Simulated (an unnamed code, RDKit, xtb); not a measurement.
# C3H8AlBO: which of the isomers drawn lies lowest?

A sample of isomers of C3H8AlBO is drawn. Aim: find which of them has the lowest free energy at 298.15 K, then its properties. The sample is small against all isomers, and the most stable one of this formula need not be in it.

Plan: many cheap relaxations first (GFN2-xTB), then density-functional screening, relaxation at r2SCAN-D4/def2-SVP, vibrations (at GFN2-xTB) and a final energy. The numbers are computed, not measured.

## 1. Possible bonding patterns

Isomers were taken from a list of plausible structures; this is a sample, not all of them. That gives 4 candidates.

| label | SMILES | spin |
| --- | --- | --- |
| c005 | [BH2][Al]([CH3])[CH2]C=O | singlet |
| c180 | B[CH2][Al]([CH3])[CH]=O | singlet |
| c603 | B[C@@H](C=O)[AlH][CH3] | singlet |
| c945 | B[CH2][AlH][CH2]C=O | singlet |

Candidates are built by distance geometry, with a force field where one applies, in up to four conformers (letters a to d).

## 2. First filter: tight binding

All 16 starts are relaxed the same way. One of them, c180b (taken from a list of positional isomers, embedded by distance geometry and UFF), in full:

Contents of start.xyz:

```xyz
14
c180b
C     -0.048838     1.302162    -1.208574
C     -1.715490     0.813382     1.764911
C      1.606644     0.042763     1.495976
Al    -0.014828     0.689086     0.692006
B     -1.464625     1.779563    -1.647112
O      1.601219    -0.320797     2.604838
H     -1.969374     2.752044    -1.130613
H     -2.034296     1.229288    -2.516710
H      0.263386     0.452359    -1.882940
H      0.674108     2.138878    -1.342200
H     -1.571808     1.450002     2.622140
H     -1.999472    -0.261804     2.157316
H     -2.535457     1.165357     1.172008
H      2.486039    -0.020891     0.894600
```

Command:

```
$ xtb start.xyz --gfn 2 --opt
```

The program printed, shortened:

```text
* xtb version 6.7.1
[...]
          :  # basis functions                  38          :
[...]
          :  # electrons                        32          :
[...]
          :  Hamiltonian                  GFN2-xTB          :
[...]
          :  net charge                          0          :
          :  unpaired electrons                  0          :
[...]
   *** convergence criteria satisfied after 15 iterations ***
[...]
   *** GEOMETRY OPTIMIZATION CONVERGED AFTER 89 ITERATIONS ***
[...]
   *** convergence criteria satisfied after 3 iterations ***
[...]
         ::                     SUMMARY                     ::
         :::::::::::::::::::::::::::::::::::::::::::::::::::::
         :: total energy             -16.786370215968 Eh    ::
         :: gradient norm              0.000430217748 Eh/a0 ::
         :: HOMO-LUMO gap              2.085463202050 eV    ::
         ::.................................................::
         :: SCC energy               -16.975493006521 Eh    ::
         :: -> isotropic ES            0.061651410385 Eh    ::
         :: -> anisotropic ES          0.001583796202 Eh    ::
         :: -> anisotropic XC          0.003459716884 Eh    ::
         :: -> dispersion             -0.007289762964 Eh    ::
         :: repulsion energy           0.189122790553 Eh    ::
         :: add. restraining           0.000000000000 Eh    ::
         :: total charge               0.000000000000 e     ::
         :::::::::::::::::::::::::::::::::::::::::::::::::::::
[...]
        16        2.0000           -0.3697302             -10.0609 (HOMO)
        17                         -0.2930909              -7.9754 (LUMO)
[...]
          | TOTAL ENERGY              -16.786370215968 Eh   |
          | GRADIENT NORM               0.000430217748 Eh/α |
          | HOMO-LUMO GAP               2.085463202050 eV   |
           -------------------------------------------------
[...]
```

## 3. What the search left

16 of the 16 relaxations converged; 5 ended on a minimum already found. 11 distinct structures remain:

| label | start | SMILES after | spin | energy (kcal/mol) | note |
| --- | --- | --- | --- | --- | --- |
| c603a | drawn | [BH2][CH][CH][O][AlH][CH3] ‡ | singlet | 0.0 | bonds changed |
| c603d | drawn | [BH2][CH][CH][O][AlH][CH3] ‡ | singlet | 0.1 | bonds changed |
| c945d | drawn | [CH2][CH][O][AlH]1[BH2][CH2]1 ‡ | singlet | 1.8 | bonds changed |
| c945b | drawn | [CH2][CH][O][AlH]1[BH2][CH2]1 ‡ | singlet | 1.9 | bonds changed |
| c945a | drawn | [CH2][CH][O][AlH]1[BH2][CH2]1 ‡ | singlet | 1.9 | bonds changed |
| c005a | drawn | [BH2][Al]([CH3])[O][CH][CH2] ‡ | singlet | 27.6 | bonds changed |
| c005b | drawn | [BH2][Al]([CH3])[O][CH][CH2] ‡ | singlet | 27.8 | bonds changed |
| c180b | drawn | [BH2][CH2][Al]1([CH3])[CH][O]1 ‡ | singlet | 67.0 | bonds changed |
| c005c | drawn | [CH3][Al]1[BH2][H][C]([O])[CH2]1 ‡ | singlet | 70.8 | bonds changed |
| c180d | drawn | B[CH2][Al]([CH3])[CH]=O | singlet | 75.2 |  |
| c180c | drawn | B[CH2][Al]([CH3])[CH]=O | singlet | 75.3 |  |

‡ marks the bonded skeleton alone, with all bonds drawn single: no Lewis structure was assigned that passes a check against the bond lengths.

## 4. Single points on the low minima

A choice of the minima (the low ones first, few conformers of a pattern, up to a cap) and the lowest that fell apart get a single point at r2SCAN-D4/def2-SVP on the tight-binding geometry, and one at HF/STO-3G for comparison. The lowest singlets are also tried as triplets at the same geometry (label ending in t). Within 40 kcal/mol but not screened, among others: c945a. The first, c603a:

Contents of input.yaml:

```yaml
crystal:
  periodic: [false, false, false]
  atoms:
    - {symbol: C, position_ang: [-1.322359, 1.407110, -0.047895]}
    - {symbol: C, position_ang: [-0.744382, 0.267087, 0.359556]}
    - {symbol: C, position_ang: [2.742467, -1.128985, -1.921424]}
    - {symbol: Al, position_ang: [2.136380, -0.337712, -0.202376]}
    - {symbol: B, position_ang: [-2.785286, 1.741985, 0.225391]}
    - {symbol: O, position_ang: [0.530875, -0.058475, 0.136478]}
    - {symbol: H, position_ang: [-3.238314, 2.752506, -0.151169]}
    - {symbol: H, position_ang: [-3.455434, 0.982025, 0.811131]}
    - {symbol: H, position_ang: [-0.674686, 2.088545, -0.591751]}
    - {symbol: H, position_ang: [-1.305225, -0.482281, 0.911883]}
    - {symbol: H, position_ang: [3.026666, 0.083069, 0.968204]}
    - {symbol: H, position_ang: [2.416150, -0.529881, -2.778813]}
    - {symbol: H, position_ang: [2.324704, -2.129758, -2.076135]}
    - {symbol: H, position_ang: [3.828633, -1.220419, -1.985423]}
basis:
  gaussian:
    orbitals: def2-SVP
output: {orbitals: {seedname: orbitals}}
hamiltonian:
  xc: {name: r2SCAN}
  dispersion: d4
scf:
  lower_state_search: off
```

Command:

```
$ dft run input.yaml --threads 2 --pin off --max-ram 5220MiB --events-out events.jsonl --progress --plain --runs-dir runs
```

The program printed, shortened:

```text
Warning: RAYON_NUM_THREADS=2 ignored (pool sized by the plan → 2); use --threads N
Functional definition: r2SCAN
  name "r2SCAN"
[...]
1428 factors; their error is unknown
[...]
mean field -12551.11678554 eV, -461.2450344162 hartree, gradient 4.5e-6 eV, S^2 0.000000; 0 other end points of the search recorded, 0 dependent functions left out
reference -12551.11679999 eV, -461.2450349473 hartree; 26, 26 occupied and 102, 102 virtual orbitals, 1428 factors
Total energy: -12551.18311068 eV, -461.2474718200 hartree
Checks for a lower state left out: stability, starts, cluster_reference, orbital_swaps, neighbouring_geometries, increment
```

Run time: 1.4 s. Hardware: 2 threads of Intel Xeon 6975P-C (Granite Rapids), shared host; peak memory 0.16 GiB.

Relative energies in kcal/mol, each column from its lowest structure that stays in one piece:

```
 label                           SMILES     spin  GFN2-xTB  HF/STO-3G  r2SCAN-D4/def2-SVP
 c603a     [BH2][CH][CH][O][AlH][CH3] ‡  singlet       0.0        0.0                 0.0
 c603d     [BH2][CH][CH][O][AlH][CH3] ‡  singlet       0.1        0.7                 0.7
 c945b  [CH2][CH][O][AlH]1[BH2][CH2]1 ‡  singlet       1.9       15.2                 6.9
 c945d  [CH2][CH][O][AlH]1[BH2][CH2]1 ‡  singlet       1.8       16.1                 7.2
 c005a   [BH2][Al]([CH3])[O][CH][CH2] ‡  singlet      27.6       25.9                23.9
 c005b   [BH2][Al]([CH3])[O][CH][CH2] ‡  singlet      27.8       26.4                24.3
c603at     [BH2][CH][CH][O][AlH][CH3] ‡  triplet         –          –                76.7
c945bt  [CH2][CH][O][AlH]1[BH2][CH2]1 ‡  triplet         –          –                84.2
```

‡ marks the bonded skeleton alone, with all bonds drawn single: no Lewis structure was assigned that passes a check against the bond lengths.

## 5. A second chance for lost patterns

Some ordinary bonding patterns rearranged or fell apart under GFN2-xTB. Their starts are relaxed at r2SCAN-D4/def2-SVP instead (label ending in r). The first, c005ar:

Contents of input.yaml:

```yaml
crystal:
  periodic: [false, false, false]
  atoms:
    - {symbol: C, position_ang: [-3.268914, -0.598707, 1.775908]}
    - {symbol: C, position_ang: [-0.214326, 0.835741, 1.640008]}
    - {symbol: C, position_ang: [1.010245, 0.056126, 1.135094]}
    - {symbol: Al, position_ang: [-1.848148, 0.180023, 0.683153]}
    - {symbol: B, position_ang: [-1.988326, 0.330816, -1.377265]}
    - {symbol: O, position_ang: [1.466626, 0.233811, 0.021369]}
    - {symbol: H, position_ang: [-2.946805, -0.062645, -1.916642]}
    - {symbol: H, position_ang: [-1.116965, 0.728075, -2.005375]}
    - {symbol: H, position_ang: [-3.031302, -0.550109, 2.816999]}
    - {symbol: H, position_ang: [-4.223778, -0.004749, 1.580071]}
    - {symbol: H, position_ang: [-3.492123, -1.635348, 1.450339]}
    - {symbol: H, position_ang: [-0.292510, 0.688635, 2.682259]}
    - {symbol: H, position_ang: [-0.034138, 1.914176, 1.426990]}
    - {symbol: H, position_ang: [1.525010, -0.611323, 1.818699]}
basis:
  gaussian: {orbitals: def2-SVP}
magnetization: {spin_polarized: false}
hamiltonian: {xc: r2scan, dispersion: d4}
scf: {lower_state_search: "off"}
relax: {f_tol: 0.01}
output: {orbitals: {seedname: orbitals}}
```

Command:

```
$ dft run input.yaml --threads 2 --pin off --max-ram 5220MiB --events-out events.jsonl --progress --plain --runs-dir runs
```

The program printed, shortened:

```text
Warning: RAYON_NUM_THREADS=2 ignored (pool sized by the plan → 2); use --threads N
[...]
[... 2 set-up lines as earlier in the session ...]
[...]
1428 factors; their error is unknown
[...]
mean field -12548.91889171 eV, -461.1642633076 hartree, gradient 8.8e-6 eV, S^2 0.000000; 0 other end points of the search recorded, 0 dependent functions left out
[...]
reference -12548.91890397 eV, -461.1642637581 hartree; 26, 26 occupied and 102, 102 virtual orbitals, 1428 factors
[...]
Atom 10 at    -3.591485    -1.093599     2.637351 Å, force    -0.000315     0.007589    -0.007233 eV/Å
Atom 11 at     0.261516     0.250587     2.679745 Å, force    -0.000215     0.000356    -0.000290 eV/Å
Atom 12 at    -0.810218     1.188397     1.551825 Å, force    -0.000189     0.000026     0.000632 eV/Å
Atom 13 at     1.884163     0.032841     0.774094 Å, force    -0.000127     0.000699     0.000160 eV/Å
Dipole moment:     0.101283    -0.002907     0.683585 e Å
Checks for a lower state left out: stability, starts, cluster_reference, orbital_swaps, neighbouring_geometries, increment
```

It took 1.9 min on 2 threads of Intel Xeon 6975P-C (Granite Rapids), shared host; peak memory 0.18 GiB.

Energies at r2SCAN-D4/def2-SVP after that relaxation, from the lowest structure of the screen (which was not relaxed at this level):

```csv
label,SMILES,spin,energy (kcal/mol)
c005ar,[CH3][Al]1[BH2][O][CH][CH2]1 ‡,singlet,11.9
c603ar,B[C@@H](C=O)[AlH][CH3],singlet,16.7
```

‡ marks the bonded skeleton alone, with all bonds drawn single: no Lewis structure was assigned that passes a check against the bond lengths.

(Part 1 of 3 ends here.)
